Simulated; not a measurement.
# CH4BrFSi: the cost of one run

All numbers are computed with an electronic-structure code through its Python package. Level of theory: r2SCAN/def2-SVP.

**1. Starting point**

Bond lengths: F1–C2 1.309 Å, C2–Si3 1.810 Å, C2–Br4 1.910 Å, C2–H5 1.102 Å, Si3–H6 1.521 Å, Si3–H7 1.523 Å, Si3–H8 1.436 Å. Angles: F1–C2–Si3 108.4°, F1–C2–Br4 112.1°, F1–C2–H5 109.0°, Si3–C2–Br4 109.8°, Si3–C2–H5 113.9°, Br4–C2–H5 103.7°, C2–Si3–H6 111.0°, C2–Si3–H7 112.1°, C2–Si3–H8 115.6°, H6–Si3–H7 103.3°, H6–Si3–H8 106.6°, H7–Si3–H8 107.4°.

The script holds or builds the structure itself.

**2. The code**

torsion.py reads:

```python
"""Energy of CH4BrFSi as one group turns about a bond."""

import dft as az
from ase import Atoms


def main() -> None:
    atoms = Atoms(["F", "C", "Si", "Br", "H", "H", "H", "H"], positions=[
        [-1.1984, 1.4054, 0.0907],
        [-0.3467, 0.6559, -0.563],
        [0.3795, -0.528, 0.5974],
        [-1.174, -0.279, -2.0083],
        [0.3931, 1.3033, -1.0604],
        [1.1384, 0.1896, 1.7035],
        [1.4488, -1.3906, -0.0589],
        [-0.5486, -1.4137, 1.2431],
    ])

    # relax first, so that the scan starts from a minimum
    first = (
        az.Crystal.molecule_from_ase(atoms).calculation()
        .basis(gaussian="def2-SVP")
        .functional("r2scan")
        .relax(force_tolerance=0.02, max_steps=80)
    )
    atoms.positions = first.run(threads=1, backend="cpu").report["positions_ang"]

    start = atoms.get_dihedral(5, 2, 1, 0)
    energies = {}
    for turn in range(0, 360, 30):
        turned = atoms.copy()
        turned.set_dihedral(5, 2, 1, 0, start + turn, indices=[0, 1, 3, 4])
        setup = az.Crystal.molecule_from_ase(turned).calculation().basis(gaussian="def2-SVP").functional("r2scan")
        energies[round((start + turn) % 360)] = setup.run(threads=1, backend="cpu").report["free_energy_ev"]
    floor = min(energies.values())
    print("dihedral H5-Si2-C1-F0 (deg)   E - E(min) (kcal/mol)")
    for angle, e in sorted(energies.items()):
        print(f"{angle:8d} {23.060548 * (e - floor):14.3f}  " + "#" * int(30 * (e - floor) / max(max(energies.values()) - floor, 1e-9)))


if __name__ == "__main__":
    main()
```

**3. The run**

On the command line:

```sh
> python torsion.py
```

**Question.** How long does this script take on 1 thread of Arm Neoverse V1, shared host, and how much memory does it need?

About 1.8 min, with a peak of 0.24 GiB.
